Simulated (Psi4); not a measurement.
# B3LYP/cc-pVTZ (sweep point 3) run of GaF (SMILES [F][Ga])

Aim: the vertical ionisation energy of GaF at B3LYP/cc-pVTZ (sweep point 3), from 2 runs. Input form: a Python script.

The results are computed with Psi4 1.11.

4 further runs of the same task are left out: 4 set aside as unsound or not needed.

## (1) The molecule

GaF has 2 atoms, charge 0, and is taken as a singlet. SMILES: `[F][Ga]`. The shape comes from GFN2-xTB, which is rough for such elements, and wasn't checked as a minimum.

Bond lengths: F1–Ga2 1.799 Å.

## (2) A single-point energy at B3LYP/cc-pVTZ (sweep point 3)

job.py

```python
import psi4

psi4.set_memory(1600000000)
psi4.set_num_threads(1)
psi4.set_output_file('psi4.out', False)

mol = psi4.geometry("""
F      0.00000000     0.00000000     0.00000000
Ga     0.00000000     0.00000000     3.39990076
units au
symmetry c1
""")

psi4.set_options({
    'basis': 'cc-pVTZ',
    'puream': True,
    'scf_type': 'pk',
    'dft_radial_points': 99,
    'dft_spherical_points': 590,
    'd_convergence': 0.0001,
    'e_convergence': 0.0001,
})

e_tot, wfn = psi4.energy('B3LYP', return_wfn=True)
print(f'total energy {e_tot:.8f} hartree = {e_tot * 27.211386:.5f} eV')
```

Started as:

```bash
$ python job.py
```

psi4.out:

```text
[...]
  Running in c1 symmetry.
[...]
  Nuclear repulsion =   82.061218751573207
[...]
  Multiplicity = 1
[...]
  Nalpha       = 20
  Nbeta        = 20
[...]
    Number of basis functions: 73
[...]
   @RKS iter   1: -2023.88457156632876   -2.84796e+00   2.46988e-02 ADIIS/DIIS
[...]
   @RKS iter   7: -2024.88168685872938   -1.49497e-05   6.30652e-06 DIIS
[...]
    Orbital Energies [Eh]
    ---------------------
    Doubly Occupied:
       1A   -372.578883     2A    -45.939817     3A    -40.692078
       4A    -40.692078     5A    -40.689461     6A    -24.614911
       7A     -5.510108     8A     -3.793582     9A     -3.793582
      10A     -3.786123    11A     -1.107390    12A     -0.847612
      13A     -0.847612    14A     -0.842185    15A     -0.842185
      16A     -0.837302    17A     -0.438433    18A     -0.368741
      19A     -0.368741    20A     -0.283281
[...]
  @RKS Final Energy: -2024.88168685872938
   => Energetics <=
    Nuclear Repulsion Energy =             82.0612187515732074
    One-Electron Energy =               -2987.6072777748458975
    Two-Electron Energy =                 949.5435035520705469
    DFT Exchange-Correlation Energy =     -68.8791313875270390
    Empirical Dispersion Energy =           0.0000000000000000
    VV10 Nonlocal Energy =                  0.0000000000000000
    Total Energy =                      -2024.8816868587293811
[...]
 Multipole Moments:
 ------------------------------------------------------------------------------------
     Multipole            Electronic (a.u.)      Nuclear  (a.u.)        Total (a.u.)
 ------------------------------------------------------------------------------------
 L = 1.  Multiply by 2.5417464519 to convert [e a0] to [Debye]
 Dipole X            :         -0.0000000            0.0000000           -0.0000000
 Dipole Y            :          0.0000000            0.0000000            0.0000000
 Dipole Z            :          2.1039710           -1.2134090            0.8905621
 Magnitude           :                                                    0.8905621
[...]
```

On the terminal:

```text
total energy -2024.88168686 hartree = -55099.83719 eV
```

It took 9.9 s on 1 thread of Intel Xeon Gold 6455B (Sapphire Rapids), shared host; peak memory 1.3 GiB.

## (3) The doublet cation at the same level

calc.py

```python
import psi4

psi4.set_memory('1600 MB')
psi4.set_num_threads(1)
psi4.core.set_output_file('fga.out', False)

mol = psi4.geometry("""
1 2
F      0.00000000     0.00000000     0.00000000
Ga     0.00000000     0.00000000     3.39990076
units bohr
symmetry c1
""")

psi4.set_options({
    'reference': 'uks',
    'puream': True,
    'scf_type': 'pk',
    'dft_radial_points': 99,
    'dft_spherical_points': 590,
    'd_convergence': 0.0001,
    'e_convergence': 0.0001,
    'maxiter': 150,
})

e_tot, wfn = psi4.energy('b3lyp/cc-pVTZ', return_wfn=True)
print(f'b3lyp/cc-pVTZ energy: {e_tot:.10f} Eh')
```

Started as:

```bash
$ python calc.py
```

fga.out:

```text
[...]
  Running in c1 symmetry.
[...]
  Nuclear repulsion =   82.061218751573207
[...]
  Multiplicity = 2
[...]
  Nalpha       = 20
  Nbeta        = 19
[...]
    Number of basis functions: 73
[...]
   @UKS iter   1: -2023.59788021535132   -2.56127e+00   2.41310e-02 ADIIS/DIIS
[...]
   @UKS iter   7: -2024.49075639517832   -4.14731e-06   2.63536e-06 DIIS
[...]
   @S^2 Observed:                7.548988228E-01
[...]
    Orbital Energies [Eh]
    ---------------------
    Alpha Occupied:
       1A   -372.934389     2A    -46.291230     3A    -41.043620
       4A    -41.043620     5A    -41.041536     6A    -24.942729
       7A     -5.865253     8A     -4.148360     9A     -4.148360
      10A     -4.141628    11A     -1.422608    12A     -1.201099
      13A     -1.201099    14A     -1.196318    15A     -1.196318
      16A     -1.190839    17A     -0.758748    18A     -0.665550
      19A     -0.665550    20A     -0.610081
    Alpha Virtual:
      21A     -0.332957    22A     -0.332957    23A     -0.236626
      24A     -0.117771    25A     -0.040412    26A     -0.040412
[...]
  @UKS Final Energy: -2024.49075639517832
   => Energetics <=
    Nuclear Repulsion Energy =             82.0612187515732074
    One-Electron Energy =               -2974.0779511284677028
    Two-Electron Energy =                 936.1594486058265829
    DFT Exchange-Correlation Energy =     -68.6334726241102402
    Empirical Dispersion Energy =           0.0000000000000000
    VV10 Nonlocal Energy =                  0.0000000000000000
    Total Energy =                      -2024.4907563951783231
[...]
 Multipole Moments:
 ------------------------------------------------------------------------------------
     Multipole            Electronic (a.u.)      Nuclear  (a.u.)        Total (a.u.)
 ------------------------------------------------------------------------------------
 L = 1.  Multiply by 2.5417464519 to convert [e a0] to [Debye]
 Dipole X            :         -0.0000000            0.0000000           -0.0000000
 Dipole Y            :         -0.0000000            0.0000000           -0.0000000
 Dipole Z            :          2.6825668           -1.2134090            1.4691578
 Magnitude           :                                                    1.4691578
[...]
```

On the terminal:

```text
b3lyp/cc-pVTZ energy: -2024.4907563952 Eh
```

It took 11 s on 1 thread of Intel Xeon Gold 6455B (Sapphire Rapids), shared host; peak memory 1.3 GiB.

## (4) Results

Level: B3LYP/cc-pVTZ (sweep point 3).

```
                                          quantity           value
                         singlet GaF: total energy  -2024.88169 Eh
                        singlet GaF: dipole moment          2.26 D
                          singlet GaF: HOMO energy        -7.71 eV
                          singlet GaF: LUMO energy        -1.66 eV
                        singlet GaF: HOMO–LUMO gap         6.05 eV
                      doublet cation: total energy  -2024.49076 Eh
doublet cation: HOMO energy (highest over α and β)       -16.60 eV
 doublet cation: LUMO energy (lowest over α and β)       -13.63 eV
                              doublet cation: ⟨S²⟩           0.755
vertical ionisation energy (to the doublet cation)       10.638 eV
```

The vertical ionisation energy comes to 10.64 eV (1026 kJ/mol). The negative HOMO energy of the first species, 7.71 eV, lies 2.93 eV below that difference.
